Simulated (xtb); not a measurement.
# K2N2H4 ((KNH2)2 ring) at GFN1-xTB

What is the vertical singlet–triplet gap of K2N2H4 ((KNH2)2 ring) at GFN1-xTB? 

The calculation is run with xtb 6.7.1.

7 further runs of the same task are left out: 7 set aside as unsound or not needed.

## 1. The structure to begin with

K2N2H4: 8 atoms, total charge 0, spin state singlet. The shape comes from GFN2-xTB, which is rough for such elements, and wasn't checked as a minimum.

Bond lengths: K1–N2 2.909 Å, N2–K3 2.581 Å, K1–N4 2.580 Å, K3–N4 2.909 Å, N2–H5 1.020 Å, N2–H6 1.020 Å, N4–H7 1.020 Å, N4–H8 1.020 Å. Some angles: K1–N2–K3 85.4°, N2–K1–N4 94.7°, N2–K3–N4 94.6°, K1–N4–K3 85.4°, K1–N2–H5 105.3°, K1–N2–H6 104.8°, K3–N2–H5 126.0°, K3–N2–H6 125.4°, K1–N4–H7 126.0°, K1–N4–H8 125.4°.

## 2. Energy and gradient at GFN1-xTB

Input file .CHRG:

```
0
```

Input file .UHF:

```
0
```

Input file struc.tmol:

```
$coord
      0.290224138220     -0.022846788847      3.510638708024  k
      0.665448157526     -3.722269136720     -0.537853849591  n
     -0.236366943668      0.033580433235     -3.516950393280  k
     -0.663312767005      3.722269136720      0.537097959141  n
      2.371927539847     -4.583077181010     -0.284800624242  h
     -0.596151900536     -5.100333015842     -0.064080612886  h
      0.560662843915      5.134952798446      0.066745126722  h
     -2.392412171037      4.537723754019      0.289203686113  h
$end
```

On the command line:

```console
$ xtb struc.tmol --grad --json --gfn 1 -P 1 > struc.out 2> xtb.err
```

Output (excerpt; [...] marks lines left out):

```text
* xtb version 6.7.1
[...]
          :  # basis functions                  24          :
[...]
          :  # electrons                        16          :
[...]
          :  Hamiltonian                  GFN1-xTB          :
[...]
          :  net charge                          0          :
          :  unpaired electrons                  0          :
[...]
   *** convergence criteria satisfied after 13 iterations ***
[...]
         ::                     SUMMARY                     ::
         :::::::::::::::::::::::::::::::::::::::::::::::::::::
         :: total energy              -9.159114204154 Eh    ::
         :: gradient norm              0.012623660570 Eh/a0 ::
         :: HOMO-LUMO gap              1.735532843402 eV    ::
         ::.................................................::
         :: SCC energy                -9.227565040351 Eh    ::
         :: -> electrostatic           0.116110377377 Eh    ::
         :: repulsion energy           0.070456219455 Eh    ::
         :: dispersion energy         -0.002005383257 Eh    ::
         :: halogen bond corr.         0.000000000000 Eh    ::
         :: add. restraining           0.000000000000 Eh    ::
         :: total charge              -0.000000000000 e     ::
         :::::::::::::::::::::::::::::::::::::::::::::::::::::
[...]
         8        2.0000           -0.2963181              -8.0632 (HOMO)
         9                         -0.2325384              -6.3277 (LUMO)
[...]
     #   Z sym  total        # sym  WBO       # sym  WBO       # sym  WBO
 ---------------------------------------------------------------------------
     1  19 k    0.985 --     4 n    0.436     2 n    0.396
     2   7 n    2.737 --     5 h    0.935     6 h    0.934     3 k    0.436
                             1 k    0.396
     3  19 k    0.985 --     2 n    0.436     4 n    0.396
     4   7 n    2.737 --     7 h    0.935     8 h    0.934     1 k    0.436
                             3 k    0.396
     5   1 h    0.977 --     2 n    0.935
     6   1 h    0.977 --     2 n    0.934
     7   1 h    0.977 --     4 n    0.935
     8   1 h    0.977 --     4 n    0.934
 ---------------------------------------------------------------------------
[...]
          | TOTAL ENERGY               -9.159114204154 Eh   |
          | GRADIENT NORM               0.012623660570 Eh/α |
          | HOMO-LUMO GAP               1.735532843402 eV   |
           -------------------------------------------------
[...]
```

Standard error:

```text
normal termination of xtb
```

Wall time 0.039 s (1 thread of Intel Xeon Platinum 8259CL at 2.50GHz (Skylake/Cascade Lake), shared host).

## 3. The triplet at the same level

Input file mol.coord:

```
$coord
      0.290224138220     -0.022846788847      3.510638708024  k
      0.665448157526     -3.722269136720     -0.537853849591  n
     -0.236366943668      0.033580433235     -3.516950393280  k
     -0.663312767005      3.722269136720      0.537097959141  n
      2.371927539847     -4.583077181010     -0.284800624242  h
     -0.596151900536     -5.100333015842     -0.064080612886  h
      0.560662843915      5.134952798446      0.066745126722  h
     -2.392412171037      4.537723754019      0.289203686113  h
$end
```

On the command line:

```console
$ xtb --gfn 1 --grad -c 0 -u 2 --parallel 1 -- mol.coord > xtb.out 2> xtb.err
```

Output (excerpt; [...] marks lines left out):

```text
* xtb version 6.7.1
[...]
          :  # basis functions                  24          :
[...]
          :  # electrons                        16          :
[...]
          :  Hamiltonian                  GFN1-xTB          :
[...]
          :  net charge                          0          :
          :  unpaired electrons                  2          :
[...]
   *** convergence criteria satisfied after 19 iterations ***
[...]
         ::                     SUMMARY                     ::
         :::::::::::::::::::::::::::::::::::::::::::::::::::::
         :: total energy              -9.073441968199 Eh    ::
         :: gradient norm              0.013820592240 Eh/a0 ::
         :: HOMO-LUMO gap              0.263529236214 eV    ::
         ::.................................................::
         :: SCC energy                -9.141892804396 Eh    ::
         :: -> electrostatic           0.060558819488 Eh    ::
         :: repulsion energy           0.070456219455 Eh    ::
         :: dispersion energy         -0.002005383257 Eh    ::
         :: halogen bond corr.         0.000000000000 Eh    ::
         :: add. restraining           0.000000000000 Eh    ::
         :: total charge              -0.000000000000 e     ::
         :::::::::::::::::::::::::::::::::::::::::::::::::::::
[...]
         9        0.9939           -0.2342931              -6.3754 (HOMO)
        10        0.0061           -0.2246085              -6.1119 (LUMO)
[...]
          | TOTAL ENERGY               -9.073441968199 Eh   |
          | GRADIENT NORM               0.013820592240 Eh/α |
          | HOMO-LUMO GAP               0.263529236214 eV   |
           -------------------------------------------------
[...]
```

Standard error:

```text
normal termination of xtb
```

Run time: 0.043 s. Hardware: 1 thread of Intel Xeon Platinum 8259CL at 2.50GHz (Skylake/Cascade Lake), shared host.

## 4. Outcome

At GFN1-xTB:

```
                                        quantity         value
                           singlet: total energy   -9.15911 Eh
                          singlet: dipole moment        0.00 D
                            singlet: HOMO energy      -8.06 eV
                            singlet: LUMO energy      -6.33 eV
                          singlet: HOMO–LUMO gap       1.74 eV
                      singlet: dispersion energy  -5.27 kJ/mol
               singlet: largest force on an atom    0.407 eV/Å
                           triplet: total energy   -9.07344 Eh
                          triplet: dipole moment        0.80 D
            triplet: HOMO energy (partly filled)      -6.38 eV
                            triplet: LUMO energy      -6.11 eV
                      triplet: dispersion energy  -5.27 kJ/mol
               triplet: largest force on an atom    0.466 eV/Å
vertical energy of the triplet above the singlet      2.331 eV
```

**Reading.** The method runs without spin polarisation, so open shells lack the exchange term that lowers high spin: such gaps come out too high and can have the wrong sign. The largest force (singlet) is 0.41 eV/Å: the shape isn't a stationary point for this species at this level. At this shape the triplet lies 2.33 eV (225 kJ/mol) above the singlet. Mulliken charges (triplet) run from -0.60 on N4 to +0.27 on K1.
